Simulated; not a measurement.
# EuF2 (fluorite): how the settings move a single-point run

Aim: see which settings change the result for EuF2 (fluorite), by how much, and at what cost.

Program: an electronic-structure code. Level of theory: reference: DFT PBE+U, scalar-relativistic, plane waves, PAW. These are calculated values, not measurements.

2 further runs of the same task are left out: 2 set aside as unsound or not needed.

## 1. The system as given

The structure is cubic, space group Fm-3m (No. 225). The conventional cell has a = 5.796 Å, b = 5.796 Å, c = 5.796 Å, α = 90.00°, β = 90.00°, γ = 90.00°. Around Eu (site symmetry m-3m) lie 8 F at 2.51 Å. F (site symmetry -43m) is surrounded by 4 Eu at 2.51 Å.

Structure file:

```cif
data_structure
_symmetry_space_group_name_H-M 'Fm-3m'
_symmetry_Int_Tables_number 225
_cell_length_a 5.7960
_cell_length_b 5.7960
_cell_length_c 5.7960
_cell_angle_alpha 90.000
_cell_angle_beta 90.000
_cell_angle_gamma 90.000
_cell_volume 194.71
loop_
_atom_site_label
_atom_site_type_symbol
_atom_site_symmetry_multiplicity
_atom_site_Wyckoff_symbol
_atom_site_fract_x
_atom_site_fract_y
_atom_site_fract_z
_atom_site_occupancy
Eu1 Eu 4 a 0.00000 0.00000 0.00000 1
F1 F 8 c 0.25000 0.75000 0.75000 1
```

## 2. The reference run

input.yaml reads:

```yaml
crystal:
  lattice:
    - [0.0, 2.897999016, 2.897999016]
    - [2.897999016, 0.0, 2.897999016]
    - [2.897999016, 2.897999016, 0.0]
  atoms:
    - { symbol: Eu, position: [0.0, 0.0, 0.0], spin: 7.0 }
    - { symbol: F, position: [0.25, 0.25, 0.25] }
    - { symbol: F, position: [0.75, 0.75, 0.75] }
basis:
  ecutwfc: 420
  ecutrho_ratio: 4
kpoints:
  mp_grid: { grid: [8, 8, 8] }
hamiltonian:
  xc: pbe
  hubbard: { sites: [{ species: Eu, l: f, u_eff: 6.0 }] }
scf:
  occupations: { method: gaussian, width: 0.05 }
  lower_state_search: "off"
output:
  forces: true
  stress: true
  eigenvalues: true
  populations: true
  hubbard: { sites: [{ species: Eu, l: f }] }
magnetization:
  spin_polarized: true
checkpoint:
  read: start.run
  write: ck
  compress: false
  write_wavefunctions: false
  write_every: 100000
```

The run is started by

```console
$ dft run input.yaml --threads 4 --pin off --max-ram 6144MiB --backend cpu --events-out ev --progress --plain --runs-dir out
```

Excerpt of the output:

```text
[...]
Basis set: ecut = 420 eV, 941 PW (Γ), exchange–correlation on 60×60×60 points (8 copies of the dense FFT grid, shifted against one another)
[...]
Magnetic group: BNS 225.116 (UNI 1618), of the structure as read, at distance tolerance 3.7e-5 Å
k-points: 29 of 512
[...]
SCF iter   1: F=—  HF=-10388.804098 eV  |F-HF|=—  |Δ(HF+E_count)|=         —  Δρ=2.62e-5 (↑2.62e-5 ↓2.55e-5)  dr2=2.72e-7  dr2_m=2.91e-8  M=7.000 μB ∫|m|=7.057 μB  β_m=0.30  ethr=7.05e-9  ⟨swp⟩=4.2  Hψ=12039  notcnv=0
preconditioner: auto → none  [insulator: Δε(μ)=2.517 eV  Ē_g=17.705 eV  σ=0.050 eV  W_gap=1.00  n_scr=14 (ndim 8)  ℏωp=28.7 eV  f_vac=0.148  D(μ)=0.00/eV (n_scr^D=0)  ε∞_Penn≈3.6]
SCF iter   2: F=-10388.804098 eV  HF=-10388.804098 eV  |F-HF|=1.17e-7  |Δ(HF+E_count)|=   4.54e-8  Δρ=1.39e-5 (↑1.37e-5 ↓1.39e-5)  dr2=5.66e-8  dr2_m=7.20e-9  M=7.000 μB ∫|m|=7.057 μB  ethr=3.23e-10  ⟨swp⟩=4.7  Hψ=6228  notcnv=0
[...]
SCF converged after 2 iterations
Magnetization: 7.0000 μB (19.0000 up, 12.0000 down)
[...]
Free energy (F): -10388.804098 eV
[...]
E sigma→0 (E₀):  -10388.804098 eV
Fermi energy:    10.350585 eV
[...]
  P = ⅓ Tr σ = 4.2361 GPa (42.361 kbar)
[...]
```

Wall time 1.2 s (4 threads of Arm Neoverse V2, shared host); peak memory 0.4 GiB.

## 3. Changing settings: starting moments, occupations.method tetrahedron_uncorrected, eigensolver.kind davidson, width left out, lower_state_search left out

input.yaml reads:

```yaml
crystal:
  lattice:
    - [0.0, 2.897999016, 2.897999016]
    - [2.897999016, 0.0, 2.897999016]
    - [2.897999016, 2.897999016, 0.0]
  atoms:
    - { symbol: Eu, position: [0.0, 0.0, 0.0], spin: 4.0 }
    - { symbol: F, position: [0.25, 0.25, 0.25], spin: -1.0 }
    - { symbol: F, position: [0.75, 0.75, 0.75], spin: 4.0 }
basis:
  ecutwfc: 420
  ecutrho_ratio: 4
kpoints:
  mp_grid: { grid: [8, 8, 8] }
hamiltonian:
  xc: pbe
  hubbard: { sites: [{ species: Eu, l: f, u_eff: 6.0 }] }
scf:
  occupations: { method: tetrahedron_uncorrected }
  eigensolver: { kind: davidson }
output:
  forces: true
  stress: true
magnetization:
  spin_polarized: true
```

The run is started by

```console
$ dft run input.yaml --threads 4 --pin off --max-ram 6144MiB --backend cpu --events-out ev --progress --plain --runs-dir out
```

Output, cut to the lines that bear on the results:

```text
Warning: RAYON_NUM_THREADS=4 ignored (pool sized by the plan → 4); use --threads N
Eu: projections on atomic orbitals take those of the free atom [Kr 4d10] 4f7 5s2 5p6 5d0 6s2, of charge +0.00 (hamiltonian.pseudopotentials.projection_atoms); the dataset's partial waves leave at most 1.0e-3 of an orbital's norm unspanned inside its sphere
F: projections on atomic orbitals take those of the free atom [He] 2s2 2p5, of charge +0.00 (hamiltonian.pseudopotentials.projection_atoms); the dataset's partial waves leave at most 1.6e-8 of an orbital's norm unspanned inside its sphere
[...]
Pseudopotentials: kind: paw
Pseudopotential: Eu, paw, valence charge 17, recommended cutoff 420 eV (normal), Eu.paw
Pseudopotential: F, paw, valence charge 7, recommended cutoff 420 eV (normal), F.paw
Functional definition: PBE
[...]
davidson cushion auto → on  (no smearing: the cushion is to keep the highest requested band from converging to the state above it; the Hubbard manifold alone would not arm it, block headroom 5 ≥ Hubbard manifold empty extent 4; pin scf.eigensolver.cushion to override)
Crystal: 3 atoms, lattice volume = 48.677 Å³
Basis set: ecut = 420 eV, 941 PW (Γ), exchange–correlation on 60×60×60 points (8 copies of the dense FFT grid, shifted against one another)
Bands: 24, of which v1, the nominal top of the filled ones, is band 16 counted from 1 (15 counted from 0)
Symmetry: 24 space group operations
[...]
spin-set hold released at iteration 7 (site moments contracting): the magnetisation degrees of freedom join the quasi-Newton model from the next iteration; the mixer history was flushed
[...]
SCF iter  15: F=-10388.804098 eV  HF=-10388.804098 eV  |F-HF|=7.57e-9  |Δ(HF+E_count)|=   3.62e-8  Δρ=4.62e-6 (↑4.62e-6 ↓3.36e-6)  dr2=1.08e-8  dr2_m=3.95e-9  M=7.000 μB ∫|m|=7.057 μB  ethr=5.06e-11  ⟨swp⟩=4.6  Hψ=5143  notcnv=0
[...]
SCF converged after 15 iterations
an eigenvalue changed by more than its tolerance at an iteration that met the thresholds in force, so the SCF went on 1 time: the last check found none over its tolerance
Magnetization: 7.0000 μB (19.0000 up, 12.0000 down)
Absolute magnetization: 7.0568 μB (∫|ρ↑−ρ↓|, with the PAW one-centre terms)
Spin contamination: 0.0052 ħ² per cell (⟨S²⟩ above its minimum at these occupations)
Per-site moments (μB) at R_I (Å): [(6.76598067465796, 1.035268066799301), (-0.004435853831688239, 1.035268066799301), (-0.004433439567421615, 1.035268066799301)]
Free energy (F): -10388.804098 eV
[...]
E sigma→0 (E₀):  -10388.804098 eV
Fermi energy:    9.091602 eV
[...]
--- Forces (eV/Å), atoms counted from 1 ---
  atom   1  Eu     0.00000000    -0.00000000    -0.00000000
  atom   2  F     -0.00000000     0.00000000     0.00000000
  atom   3  F      0.00000000    -0.00000000    -0.00000000
[...]
--- Stress (GPa, compression-positive) ---
        4.234007       0.000000      -0.000000
       -0.000000       4.234007       0.000000
       -0.000000       0.000000       4.234007
  P = ⅓ Tr σ = 4.2340 GPa (42.340 kbar)
--- Band table (eV; the first three rows and the last of 58) ---
[... band rows left out ...]
[...]
Occupation matrices written to <dir>
```

Run time: 4.7 s. Hardware: 4 threads of Arm Neoverse V2, shared host; peak memory 0.39 GiB.

The changed input (spin start, smearing, solver and search for lower states) leaves the energy the same to the digits printed.

## 4. Changing settings: ecutwfc 550 eV, lower_state_search left out

input.yaml reads:

```yaml
crystal:
  lattice:
    - [0.0, 2.897999016, 2.897999016]
    - [2.897999016, 0.0, 2.897999016]
    - [2.897999016, 2.897999016, 0.0]
  atoms:
    - { symbol: Eu, position: [0.0, 0.0, 0.0], spin: 7.0 }
    - { symbol: F, position: [0.25, 0.25, 0.25] }
    - { symbol: F, position: [0.75, 0.75, 0.75] }
basis:
  ecutwfc: "550 eV"
  ecutrho_ratio: 4
kpoints:
  mp_grid: { grid: [8, 8, 8] }
hamiltonian:
  xc: pbe
  hubbard: { sites: [{ species: Eu, l: f, u_eff: 6.0 }] }
scf:
  occupations: { method: gaussian, width: 0.05 }
output:
  forces: true
  stress: true
  write_density: true
  write_potential: true
  elf: true
  volumetric_format: npy
magnetization:
  spin_polarized: true
```

The run is started by

```console
$ dft run input.yaml --threads 4 --pin off --max-ram 6144MiB --backend cpu --events-out ev --progress --plain --runs-dir out
```

Output, cut to the lines that bear on the results:

```text
Warning: RAYON_NUM_THREADS=4 ignored (pool sized by the plan → 4); use --threads N
Eu: projections on atomic orbitals take those of the free atom [Kr 4d10] 4f7 5s2 5p6 5d0 6s2, of charge +0.00 (hamiltonian.pseudopotentials.projection_atoms); the dataset's partial waves leave at most 1.0e-3 of an orbital's norm unspanned inside its sphere
F: projections on atomic orbitals take those of the free atom [He] 2s2 2p5, of charge +0.00 (hamiltonian.pseudopotentials.projection_atoms); the dataset's partial waves leave at most 1.6e-8 of an orbital's norm unspanned inside its sphere
[...]
[... 4 set-up lines as earlier in the session ...]
[...]
Crystal: 3 atoms, lattice volume = 48.677 Å³
[...]
Magnetization: 7.0000 μB (19.0000 up, 12.0000 down)
Absolute magnetization: 7.0567 μB (∫|ρ↑−ρ↓|, with the PAW one-centre terms)
Spin contamination: 0.0052 ħ² per cell (⟨S²⟩ above its minimum at these occupations)
Per-site moments (μB) at R_I (Å): [(6.7663101483889365, 1.035268066799301), (-0.004445536395922504, 1.035268066799301), (-0.00444553639592269, 1.035268066799301)]
Free energy (F): -10388.819185 eV
[...]
E sigma→0 (E₀):  -10388.819185 eV
Fermi energy:    10.347970 eV
[...]
--- Forces (eV/Å), atoms counted from 1 ---
  atom   1  Eu     0.00000000    -0.00000000    -0.00000000
  atom   2  F      0.00000000     0.00000000     0.00000000
  atom   3  F     -0.00000000    -0.00000000     0.00000000
[...]
--- Stress (GPa, compression-positive) ---
        4.241236      -0.000000       0.000000
       -0.000000       4.241236      -0.000000
        0.000000      -0.000000       4.241236
  P = ⅓ Tr σ = 4.2412 GPa (42.412 kbar)
--- Band table (eV; the first three rows and the last of 58) ---
[... band rows left out ...]
[...]
Occupation matrices written to <dir>
```

Run time: 4.7 s. Hardware: 4 threads of Arm Neoverse V2, shared host; peak memory 0.45 GiB.

Changing the cutoff and search for lower states moves the energy by -5.0 meV/atom.

## 5. Side by side

```tsv
run	ending	energy change	pressure (GPa)	gap (eV)	abs. moment (μB)	force (eV/Å)	cycles	time
reference	converged	0	4.2	2.52	7.06	0.00	-	1.2 s
1: starting moments, occupations.method tetrahedron_uncorrected, eigensolver.kind davidson, width left out, lower_state_search left out	converged	0.0 meV/atom (σ→0)	4.2	2.52	7.06	0.00	15	4.7 s
2: ecutwfc 550 eV, lower_state_search left out	converged	-5.0 meV/atom	4.2	2.52	7.06	0.00	12	4.7 s
```

Times don't compare one to one where runs were asked for different outputs or read a saved state (see the inputs); cycles may leave out searches for a lower state.

Residual by cycle in the longest SCF loop of each run; runs are numbered as in the table. The quantity is the density residual dr2, in eV.

```tsv
cycle	reference	run 1	run 2
1	2.7e-7	5.4	5.69
2	5.7e-8	0.757	0.628
4	-	0.0166	0.0357
5	-	9.8e-4	0.00161
6	-	1.5e-4	1.5e-4
7	-	2.5e-4	1.5e-5
9	-	0.00537	-
10	-	5.0e-4	-
11	-	4.8e-4	-
12	-	3.1e-4	-
14	-	1.6e-8	-
15	-	1.1e-8	-
```

The gap of the reference lacks spin-orbit coupling, though the cell holds Eu.
